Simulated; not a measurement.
**SnGe3O8: further runs on a relaxed guess**

Aim: for this structure of SnGe3O8, compute bands, density of states and charges and locate the band edges and the effective masses.

Program: an electronic-structure code. Level of theory: DFT PBE, scalar-relativistic, plane waves, PAW. These are calculated values, not measurements.

1 further run of the same task is left out (set aside as unsound or not needed). Runs told in other sessions of the task aren't counted.

### 1 The system as given

Symmetry: Immm, No. 71, orthorhombic system. The conventional cell has a = 5.986 Å, b = 6.429 Å, c = 6.530 Å, α = 90.00°, β = 90.00°, γ = 90.00°. Around Sn (site symmetry mmm) lie 6 O at 2.04 to 2.06 Å. Ge (site symmetry mmm) is surrounded by 6 O at 1.89 to 2.04 Å. Ge (site symmetry 2mm) is surrounded by 6 O at 1.91 to 1.95 Å. O (site symmetry mm2) is surrounded by 3 Ge at 1.95 to 2.04 Å. O (site symmetry mm2) is surrounded by 2 Ge at 1.91 Å and 1 Sn at 2.06 Å. Around O (site symmetry m) lie 2 Ge at 1.89 to 1.94 Å and 1 Sn at 2.04 Å.

Structure file:

```
CELL_PARAMETERS angstrom
-2.99284 3.21474 3.26485
2.99284 -3.21474 3.26485
2.99284 3.21474 -3.26485
ATOMIC_POSITIONS crystal
Sn 0.00000 0.50000 0.50000
Ge 0.00000 0.00000 0.00000
Ge 0.50000 0.75259 0.25259
Ge 0.50000 0.24741 0.74741
O 0.68810 0.68810 0.00000
O 0.68496 0.18496 0.50000
O 0.80141 0.76633 0.56774
O 0.80141 0.23367 0.03509
O 0.31190 0.31190 0.00000
O 0.31504 0.81504 0.50000
O 0.19859 0.76633 0.96491
O 0.19859 0.23367 0.43226
```

It is the end of an earlier relaxation with the same method, from a generated guess; it needn't be the stable form of this composition. At a tolerance of 0.02 Å it has space group Immm (No. 71); it has 10.47 Å³/atom, an uncorrected energy of -1.55 eV/atom over the elements.

### 2 Bands, states and charges

The input, input.yaml:

```yaml
crystal:
  lattice:
    - [-2.992837191, 3.2147356678, 3.2648522672]
    - [2.992837191, -3.2147356678, 3.2648522672]
    - [2.992837191, 3.2147356678, -3.2648522672]
  atoms:
    - { symbol: Sn, position: [0.0, 0.5, 0.5] }
    - { symbol: Ge, position: [0.0, 0.0, 0.0] }
    - { symbol: Ge, position: [0.5, 0.752585459, 0.252585459] }
    - { symbol: Ge, position: [0.5, 0.247414541, 0.747414541] }
    - { symbol: O, position: [0.6881049998, 0.6881049998, 0.0] }
    - { symbol: O, position: [0.6849589211, 0.1849589211, 0.5] }
    - { symbol: O, position: [0.8014139619, 0.7663280731, 0.567742035] }
    - { symbol: O, position: [0.8014139619, 0.2336719269, 0.0350858888] }
    - { symbol: O, position: [0.3118950002, 0.3118950002, 0.0] }
    - { symbol: O, position: [0.3150410789, 0.8150410789, 0.5] }
    - { symbol: O, position: [0.1985860381, 0.7663280731, 0.9649141112] }
    - { symbol: O, position: [0.1985860381, 0.2336719269, 0.432257965] }
basis:
  ecutwfc: 420
kpoints:
  mp_grid: { grid: [6, 6, 6] }
  band_path:
    path:
      - [[0.0, 0.0, 0.0], [0.5, 0.5, -0.5], [0.4600773, 0.5399227, -0.4600773]]
      - [[-0.4600773, 0.4600773, 0.4600773], [0.0, 0.0, 0.0], [0.49238374, -0.49238374, 0.49238374]]
      - [[0.50761626, 0.49238374, -0.49238374], [0.5, 0.5, -0.5]]
      - [[0.0, 0.0, 0.0], [0.0, 0.5, 0.0], [0.25, 0.25, 0.25], [0.5, 0.0, 0.0], [0.0, 0.0, 0.0], [0.0, 0.0, 0.5], [0.25, 0.25, 0.25]]
    npoints: 10
hamiltonian:
  xc: pbe
scf:
  occupations: { method: gaussian, width: 0.02 }
  n_extra_bands: 30
output:
  forces: true
  stress: true
  eigenvalues: true
  populations: true
  dos: { projected: true, de: 0.02, nscf_kmesh: { grid: [9, 9, 9] } }
  bader: false
  write_density: true
  write_potential: true
  elf: true
  volumetric_format: npy
```

Launch:

```sh
> dft run input.yaml --threads 1 --pin off --max-ram 2560MiB --backend cpu --events-out ev --progress --plain --runs-dir out
```

Log:

```text
Warning: RAYON_NUM_THREADS=1 ignored (pool sized by the plan → 1); use --threads N
scf.n_extra_bands = 30 over 52 filled bands (N_el = 104.0): the run solves 82 bands
Engine: dft, x86_64-unknown-linux-gnu
Pseudopotentials: kind: paw
Pseudopotential: Sn, paw, valence charge 14, recommended cutoff 420 eV (normal), Sn.paw
Pseudopotential: Ge, paw, valence charge 14, recommended cutoff 420 eV (normal), Ge.paw
Pseudopotential: O, paw, valence charge 6, recommended cutoff 420 eV (normal), O.paw
Functional definition: PBE
  parameter kappa = 0.804
  parameter beta = 0.06672455060314922
  exchange = pbe_x(kappa = kappa, mu = beta*pi^2/3)
  correlation = pbe_c(beta = beta)
Crystal: 12 atoms, lattice volume = 125.647 Å³
Basis set: ecut = 420 eV, 2427 PW (Γ), exchange–correlation on 80×80×80 points (8 copies of the dense FFT grid, shifted against one another)
Bands: 82, of which v1, the nominal top of the filled ones, is band 52 counted from 1 (51 counted from 0)
Symmetry: 8 space group operations
Space group: Immm (ITA 71), of the structure as read, at distance tolerance 5.0e-5 Å
k-points: 46 of 216
Non-local potential: Sn, projectors of the file, l = 0: 2, l = 1: 2, l = 2: 2, l = 3: 2
Non-local potential: Ge, projectors of the file, l = 0: 2, l = 1: 2, l = 2: 3, l = 3: 1
Non-local potential: O, projectors of the file, l = 0: 2, l = 1: 2, l = 2: 1
PAW form: soft (Blöchl's): semilocal exchange-correlation on the pseudo side does not see the compensation charge
PAW one-centre angular grid: Sn, 590 points (default); XC on 64 Gauss nodes
PAW one-centre angular grid: Ge, 590 points (default); XC on 64 Gauss nodes
PAW one-centre angular grid: O, 110 points (default); XC on 64 Gauss nodes
Initial density: superposition of atomic densities (neutral atoms: chi_scale 0, normalization atom), corrected by the library's trained network
Initial wavefunctions: pseudopotential atomic-orbital guess
Functional: x = pbe(κ = 0.804, μ = 0.2195149727645171), c = pbe(β = 0.06672455060314922)
SCF iter   1: F=—  HF=-23447.554962 eV  |F-HF|=—  |Δ(HF+E_count)|=         —  Δρ=1.52e-3  dr2=1.35e-3  ethr=1.77e-3  ⟨swp⟩=6.0  Hψ=16678  notcnv=0  defer=164
preconditioner: auto → Resta (q_TF=auto, 2.644 Å⁻¹)  ε∞=2.8  [insulator: Δε(μ)=0.911 eV  Ē_g=25.310 eV  σ=0.020 eV  W_gap=1.00  n_scr=42 (ndim 8)  ℏωp=33.8 eV  f_vac=0.026  D(μ)=0.00/eV (n_scr^D=0)  ε∞_Penn≈2.8]
SCF iter   2: F=—  HF=-23447.554587 eV  |F-HF|=—  |Δ(HF+E_count)|=   3.75e-4  Δρ=8.07e-4  dr2=3.17e-4  ethr=1.30e-6  ⟨swp⟩=2.0  Hψ=6791  notcnv=0  defer=766
SCF iter   3: F=—  HF=-23447.555225 eV  |F-HF|=—  |Δ(HF+E_count)|=   6.38e-4  Δρ=3.86e-4  dr2=1.38e-4  ethr=3.04e-7  ⟨swp⟩=2.0  Hψ=5007  notcnv=0  defer=766
SCF iter   4: F=—  HF=-23447.555230 eV  |F-HF|=—  |Δ(HF+E_count)|=   5.53e-6  Δρ=9.28e-5  dr2=7.01e-6  ethr=1.32e-7  ⟨swp⟩=2.6  Hψ=4556  notcnv=0  defer=766
SCF iter   5: F=—  HF=-23447.555202 eV  |F-HF|=—  |Δ(HF+E_count)|=   2.85e-5  Δρ=4.41e-5  dr2=1.75e-6  ethr=6.74e-9  ⟨swp⟩=2.0  Hψ=5007  notcnv=0  defer=766
SCF iter   6: F=—  HF=-23447.555201 eV  |F-HF|=—  |Δ(HF+E_count)|=   5.75e-7  Δρ=1.71e-5  dr2=2.14e-7  ethr=1.68e-9  ⟨swp⟩=2.0  Hψ=5007  notcnv=0  defer=766
SCF iter   7: F=-23447.555202 eV  HF=-23447.555202 eV  |F-HF|=8.68e-9  |Δ(HF+E_count)|=   4.01e-7  Δρ=5.85e-6  dr2=2.94e-8  ethr=9.62e-11  ⟨swp⟩=15.2  Hψ=27561  notcnv=0
SCF 1 converged in 7 iterations: F = -23447.555202 eV  dr2 = 2.94e-8
NSCF: frozen V_eff on 114 k-points
NSCF: frozen V_eff on 125 k-points
SCF converged after 7 iterations
Free energy (F): -23447.555202 eV
Harris-Foulkes:  -23447.555202 eV  (|F-HF|=8.68e-9)
Internal energy: -23447.555202 eV  (E = F + TS)
E sigma→0 (E₀):  -23447.555202 eV
Fermi energy:    9.791567 eV
--- Per-component energies (eV) ---
  E_band       = -418.044785
  E_kinetic    = 1931.298855
  E_local      = -9958.800986  (includes V_loc(G=0)·N_el)
  E_nonlocal   = 1631.445502
  E_hartree    = 4324.993325
  E_xc         = -1192.110741
  E_vxc        = -1036.165818  (∫ρ·V_xc dr)
  E_paw        = -11496.011501  (= ΣΔE_a)
  E_vpaw       = -1635.827329  (= ΣTr[D̂ρ^β])
  E_aug_tail   = 0.020935  (compensation charges beyond the density's cutoff)
  E_ewald      = -8688.390591
  E_smearing   = -0.000000  (= −TS)
  E_closure    = 0.000000  (closes the sum)
  Σ components = -23447.555202   (vs F -23447.555202, Δ=0.00e0)
--- Forces (eV/Å), atoms counted from 1 ---
  atom   1  Sn     0.00000000     0.00000000    -0.00000000
  atom   2  Ge     0.00000000     0.00000000     0.00000000
  atom   3  Ge     0.00217422     0.00000000     0.00000000
  atom   4  Ge    -0.00217422     0.00000000     0.00000000
  atom   5  O      0.00000000     0.00000000     0.00522399
  atom   6  O      0.00000000     0.00000000     0.00460725
  atom   7  O     -0.00123496    -0.00432902    -0.00000000
  atom   8  O      0.00123496    -0.00432902     0.00000000
  atom   9  O      0.00000000     0.00000000    -0.00522399
  atom  10  O      0.00000000     0.00000000    -0.00460725
  atom  11  O     -0.00123496     0.00432902     0.00000000
  atom  12  O      0.00123496     0.00432902     0.00000000
  max |Σ_I F_I| component: 5.20e-18 eV/Å
--- Stress (GPa, compression-positive) ---
       -0.030835       0.000000       0.000000
        0.000000       0.004972       0.000000
        0.000000       0.000000       0.014664
  P = ⅓ Tr σ = -0.0037 GPa (-0.037 kbar)
--- Band table (eV; the first three rows and the last of 46) ---
  k-point 0: bands = ["-15.0699", "-15.0382", "-15.0092", "-14.9294", "-14.8826", "-14.8452", "-14.8103", "-14.8042", "-14.7973", "-14.7813", "-14.7444", "-14.7409", "-14.7373", "-14.7023", "-14.6936", "-11.5513", "-11.5144", "-11.0876", "-10.8441", "-10.8300", "-10.6170", "-8.7105", "-8.4580", "-8.4216", "-8.0948", "-7.3246", "-7.2888", "-7.1159", "-0.2630", "-0.2243", "0.5010", "3.3358", "3.3873", "4.2869", "4.7221", "4.9107", "5.4743", "5.8424", "5.9674", "6.0151", "6.4723", "6.5599", "7.0927", "7.5223", "7.7581", "8.1110", "8.1497", "8.1806", "8.4802", "8.5648", "8.6133", "9.3389", "10.2443", "13.4333", "13.7330", "14.9443", "15.5226", "16.1870", "18.2531", "18.7371", "19.4026", "19.8146", "20.6223", "20.6384", "20.6693", "20.9320", "21.4567", "21.5192", "22.5010", "22.7823", "23.0138", "23.4917", "24.0583", "24.5571", "24.5874", "25.0333", "25.2949", "27.1743", "27.7362", "27.9661", "28.3256", "28.5550"]
  k-point 1: bands = ["-15.0586", "-15.0446", "-14.9960", "-14.9297", "-14.8776", "-14.8455", "-14.8116", "-14.8088", "-14.8038", "-14.7801", "-14.7441", "-14.7378", "-14.7378", "-14.7050", "-14.7023", "-11.5646", "-11.5264", "-11.0543", "-10.8443", "-10.8299", "-10.5445", "-8.7726", "-8.5219", "-8.4189", "-8.0520", "-7.3836", "-7.3066", "-7.1810", "-0.1207", "0.0765", "0.6876", "3.5366", "3.6039", "4.0948", "4.6869", "4.7720", "4.9357", "5.6537", "6.0039", "6.1880", "6.3362", "6.7639", "6.7896", "7.2222", "7.5598", "8.0266", "8.0979", "8.1875", "8.4083", "8.4108", "8.5531", "9.2176", "11.1019", "13.6677", "13.9283", "15.0784", "15.9942", "16.4593", "18.4490", "18.5126", "18.9797", "20.3852", "20.3964", "20.6296", "20.6753", "21.1581", "21.2474", "21.3961", "22.4911", "22.7160", "22.8001", "23.4013", "23.6673", "24.1501", "24.3777", "24.5309", "26.1294", "26.8873", "27.1829", "27.5947", "27.7177", "27.9578"]
  k-point 2: bands = ["-15.0630", "-15.0236", "-14.9597", "-14.9312", "-14.8741", "-14.8551", "-14.8410", "-14.8067", "-14.8031", "-14.7714", "-14.7431", "-14.7392", "-14.7304", "-14.7247", "-14.7118", "-11.6206", "-11.5341", "-10.9990", "-10.8447", "-10.8297", "-10.2540", "-9.0935", "-8.7120", "-8.3426", "-7.9328", "-7.5347", "-7.4118", "-7.1516", "0.2213", "0.8770", "1.1264", "3.1738", "3.6957", "4.2084", "4.3015", "4.7567", "4.9739", "5.0887", "5.8169", "5.9228", "5.9633", "6.6657", "6.7570", "7.1151", "7.5157", "7.7328", "7.9493", "8.1056", "8.1841", "8.3571", "8.5843", "8.9897", "12.4286", "14.0868", "14.3557", "15.2408", "17.1163", "17.2110", "18.1519", "18.5591", "18.7676", "19.8751", "19.9674", "20.4883", "20.6888", "20.8583", "21.6921", "21.8941", "22.4196", "22.5531", "22.5568", "22.7823", "23.3359", "23.7917", "23.8401", "24.5126", "25.6019", "25.7394", "26.4933", "27.6668", "28.0522", "28.1623"]
  k-point 45: bands = ["-15.0367", "-15.0226", "-15.0067", "-14.9886", "-14.8793", "-14.8454", "-14.8082", "-14.8026", "-14.7972", "-14.7885", "-14.7438", "-14.7403", "-14.7388", "-14.7024", "-14.6949", "-11.7061", "-11.5024", "-10.9795", "-10.8423", "-10.8285", "-9.1263", "-9.0598", "-8.8969", "-8.6106", "-8.6023", "-8.2628", "-7.2068", "-7.0197", "0.4355", "1.0320", "2.7182", "2.9729", "4.0041", "4.2024", "4.6487", "4.6801", "4.7533", "4.9822", "5.7242", "5.7616", "6.2001", "6.3891", "7.2361", "7.2404", "7.2672", "7.3616", "7.4079", "7.6744", "7.7652", "7.8561", "7.9861", "8.3243", "13.2668", "13.8849", "14.7919", "15.1020", "16.8922", "17.2359", "19.1785", "19.2043", "20.0854", "20.1562", "20.1950", "20.5134", "20.7657", "21.2876", "21.2951", "22.0203", "22.5110", "22.6551", "22.6801", "22.7435", "23.0646", "23.4340", "23.5330", "23.7324", "23.8204", "24.3327", "27.0044", "27.4928", "28.0959", "28.3505"]
--- Löwdin populations: 12 sites ---
  site symbol       q [e]
     0     Sn     12.2375
     1     Ge     12.5292
     2     Ge     12.5239
     3     Ge     12.5239
     4      O      6.6898
     5      O      6.7282
     6      O      6.7222
     7      O      6.7222
     8      O      6.6898
     9      O      6.7282
    10      O      6.7222
    11      O      6.7222
  spilling = 0.004428 (of n_electrons = 104.000000)
```

It took 3.7 min on 1 thread of Intel Xeon at 2.50GHz (Skylake/Cascade Lake), shared host; peak memory 0.96 GiB.

Site by site:

| atom | Löwdin electrons |
| --- | --- |
| Sn1 | 12.24 |
| Ge2 | 12.53 |
| Ge3 | 12.52 |
| Ge4 | 12.52 |
| O5 | 6.69 |
| O6 | 6.73 |
| O7 | 6.72 |
| O8 | 6.72 |
| O9 | 6.69 |
| O10 | 6.73 |
| O11 | 6.72 |
| O12 | 6.72 |

The Löwdin counts miss 0.46 of the 104 electrons, which the atomic orbitals do not span, so they are no charges.

From bands.tsv, the levels nearest the gap at the path's corners, in eV from the valence-band top:

| point | band 49 | band 50 | band 51 | band 52 | band 53 | band 54 | band 55 | band 56 |
| --- | --- | --- | --- | --- | --- | --- | --- | --- |
| Γ | -0.86 | -0.77 | -0.72 | 0.00 | 0.91 | 4.09 | 4.39 | 5.61 |
| X | -1.57 | -1.48 | -1.35 | -1.01 | 3.93 | 4.55 | 5.45 | 5.76 |
| F2 | -1.54 | -1.41 | -1.33 | -1.01 | 3.96 | 4.57 | 5.30 | 5.91 |
| Σ0 | -1.54 | -1.41 | -1.33 | -1.01 | 3.96 | 4.57 | 5.30 | 5.91 |
| Γ | -0.86 | -0.77 | -0.72 | 0.00 | 0.91 | 4.09 | 4.39 | 5.61 |
| Y0 | -1.57 | -1.48 | -1.35 | -1.01 | 3.93 | 4.54 | 5.45 | 5.76 |
| U0 | -1.57 | -1.48 | -1.35 | -1.01 | 3.93 | 4.54 | 5.45 | 5.76 |
| X | -1.57 | -1.48 | -1.35 | -1.01 | 3.93 | 4.55 | 5.45 | 5.76 |
| Γ | -0.86 | -0.77 | -0.72 | 0.00 | 0.91 | 4.09 | 4.39 | 5.61 |
| R | -1.04 | -0.81 | -0.61 | -0.58 | 3.97 | 4.23 | 5.87 | 5.96 |
| W | -1.02 | -1.02 | -0.93 | -0.87 | 4.89 | 5.12 | 5.22 | 5.52 |
| S | -1.15 | -1.02 | -0.73 | -0.73 | 3.94 | 4.25 | 5.74 | 5.83 |
| Γ | -0.86 | -0.77 | -0.72 | 0.00 | 0.91 | 4.09 | 4.39 | 5.61 |
| T | -1.20 | -1.06 | -0.59 | -0.56 | 3.95 | 4.56 | 5.62 | 5.71 |
| W | -1.02 | -1.02 | -0.93 | -0.87 | 4.89 | 5.12 | 5.22 | 5.52 |

Highest filled and lowest empty level along the path:

```
distance (1/Å)  highest filled (eV)  lowest empty (eV)
          0.00                 0.00               0.91
          0.38                -0.39               2.36
          0.77                -0.95               3.75
          0.98                -1.01               3.93
          1.01                -1.01               3.94
          1.05                -1.01               3.96
          1.34                -0.83               4.07
          1.72                -0.16               2.13
          2.11                -0.03               1.08
          2.49                -0.53               3.05
          2.88                -0.98               3.99
          2.98                -1.01               3.93
          2.98                -1.01               3.93
          2.99                -1.01               3.93
          3.20                -0.10               1.60
          3.49                -0.38               3.15
          3.75                -0.59               3.99
          3.95                -0.70               4.28
          4.14                -0.86               4.82
          4.35                -0.82               4.70
          4.56                -0.75               4.11
          4.78                -0.70               3.71
          5.06                -0.34               2.23
          5.33                -0.02               0.99
          5.62                -0.10               1.63
          5.90                -0.37               3.21
          6.17                -0.56               3.96
          6.36                -0.68               4.26
          6.55                -0.85               4.81
```

Counts of states by energy window (eV from the valence-band top), total and by projection:

```
from  to  total  Ge 4s  Ge 4p   O 2p
  -8  -7   1.94   0.35   0.08   1.14
  -7  -6   2.37   0.16   0.30   1.56
  -6  -5   5.05   0.10   0.85   3.69
  -5  -4   5.89   0.07   0.81   4.51
  -4  -3   5.54   0.04   0.44   4.62
  -3  -2   7.35   0.02   0.24   6.69
  -2  -1  10.82   0.02   0.07  10.46
  -1   0   4.94   0.00   0.02   4.84
   0   1   0.00   0.00   0.00   0.00
   1   2   0.09   0.04   0.00   0.02
   2   3   0.34   0.13   0.01   0.10
   3   4   1.01   0.40   0.05   0.34
   4   5   2.92   1.01   0.19   1.01
   5   6   2.96   0.90   0.15   1.11
```

A further 60 or so states lie below the table's range.

The maps below are laid out on this run's own conventional cell (a, b, c = 5.986, 6.429, 6.530 Å).

Density in a lattice plane of the grid's cell (edges 5.99 and 6.53 Å, at 0.000 of the third edge), which holds Sn and Ge and O.

Ten even steps from '0' (0.06 e/Å³) to '9' (57.28 e/Å³):
```
3100000000111000000001
0000000000000000000000
0000000000000000000000
0000000000000000000000
0000000000000000000000
1000000000010000000000
1000000000010000000000
0000000000000000000000
0000022000000000220000
0000178200000002871000
0000022000000000220000
0000000000000000000000
1000000000010000000000
1000000000010000000000
0000000000000000000000
0000000000000000000000
0000000000000000000000
0000000000000000000000
3100000000111000000001
9400000000222000000004
```
Columns run along the first of these edges and rows up along the second, over one cell in 22 and 20 even steps from the bottom left corner. Atoms in the plane (fractional): Sn at (0.50, 0.00), Ge at (0.00, 0.00), Ge at (0.25, 0.50), Ge at (0.75, 0.50), O at (0.00, 0.69), O at (0.50, 0.68), O at (0.00, 0.31), O at (0.50, 0.32).

ELF in the same plane.

Values, 12 rows by 12 columns:
```
0.12 0.20 0.13 0.07 0.13 0.19 0.08 0.19 0.13 0.07 0.13 0.20
0.54 0.36 0.07 0.03 0.07 0.27 0.36 0.26 0.07 0.03 0.07 0.36
0.71 0.75 0.30 0.04 0.30 0.75 0.73 0.75 0.30 0.04 0.30 0.75
0.33 0.77 0.48 0.17 0.48 0.77 0.31 0.77 0.48 0.17 0.48 0.77
0.69 0.61 0.27 0.12 0.26 0.63 0.71 0.62 0.25 0.12 0.27 0.61
0.08 0.18 0.09 0.09 0.07 0.17 0.09 0.17 0.07 0.09 0.09 0.18
0.69 0.61 0.27 0.12 0.25 0.62 0.71 0.63 0.26 0.12 0.27 0.61
0.33 0.77 0.48 0.17 0.48 0.77 0.31 0.77 0.48 0.17 0.48 0.77
0.71 0.75 0.30 0.04 0.30 0.75 0.73 0.75 0.30 0.04 0.30 0.75
0.54 0.36 0.07 0.03 0.07 0.26 0.36 0.27 0.07 0.03 0.07 0.36
0.12 0.20 0.13 0.07 0.13 0.19 0.08 0.19 0.13 0.07 0.13 0.20
0.27 0.09 0.17 0.09 0.17 0.06 0.00 0.06 0.17 0.09 0.17 0.09
```
Columns run along the first of these edges and rows up along the second, over one cell in 12 and 12 even steps from the bottom left corner. Atoms in the plane (fractional): Sn at (0.50, 0.00), Ge at (0.00, 0.00), Ge at (0.25, 0.50), Ge at (0.75, 0.50), O at (0.00, 0.69), O at (0.50, 0.68), O at (0.00, 0.31), O at (0.50, 0.32).

Both are smooth fields of the valence electrons: close to the nuclei they are not physical.

The highest ELF values outside the cores: 0.87 beside O, off the lines to its neighbours, 0.6 Å from O; 0.83 on the O–Ge line, 0.7 Å from O; 0.83 on the O–Sn line, 0.7 Å from O.

### 3 Seeking the band edges over the whole zone

Edit input.yaml of step 2 so:

```diff
@@ -22,9 +22,3 @@
   mp_grid: { grid: [6, 6, 6] }
-  band_path:
-    path:
-      - [[0.0, 0.0, 0.0], [0.5, 0.5, -0.5], [0.4600773, 0.5399227, -0.4600773]]
-      - [[-0.4600773, 0.4600773, 0.4600773], [0.0, 0.0, 0.0], [0.49238374, -0.49238374, 0.49238374]]
-      - [[0.50761626, 0.49238374, -0.49238374], [0.5, 0.5, -0.5]]
-      - [[0.0, 0.0, 0.0], [0.0, 0.5, 0.0], [0.25, 0.25, 0.25], [0.5, 0.0, 0.0], [0.0, 0.0, 0.0], [0.0, 0.0, 0.5], [0.25, 0.25, 0.25]]
-    npoints: 10
+  band_path: { path: [VBM, CBM], npoints: 2 }
 hamiltonian:
@@ -33,13 +27,11 @@
   occupations: { method: gaussian, width: 0.02 }
-  n_extra_bands: 30
 output:
-  forces: true
-  stress: true
+  forces: false
+  stress: false
   eigenvalues: true
-  populations: true
-  dos: { projected: true, de: 0.02, nscf_kmesh: { grid: [9, 9, 9] } }
-  bader: false
-  write_density: true
-  write_potential: true
-  elf: true
-  volumetric_format: npy
+checkpoint:
+  read: start.run
+  write: ck
+  compress: false
+  write_wavefunctions: false
+  write_every: 100000
```

Launch:

```sh
> dft run input.yaml --threads 1 --pin off --max-ram 2560MiB --backend cpu --events-out ev --progress --plain --runs-dir out
```

Log, cut to the lines that bear on the results:

```text
[...]
SCF converged after 2 iterations
Free energy (F): -23447.555245 eV
[...]
E sigma→0 (E₀):  -23447.555245 eV
Fermi energy:    9.791600 eV
[...]
--- Band table (eV; the first three rows and the last of 46) ---
[...]
```

Run time: 60 s. Hardware: 1 thread of Intel Xeon at 2.50GHz (Skylake/Cascade Lake), shared host; peak memory 0.56 GiB.

start.run is the saved state of the run that this one goes on from.

[end of part 1 of 2]
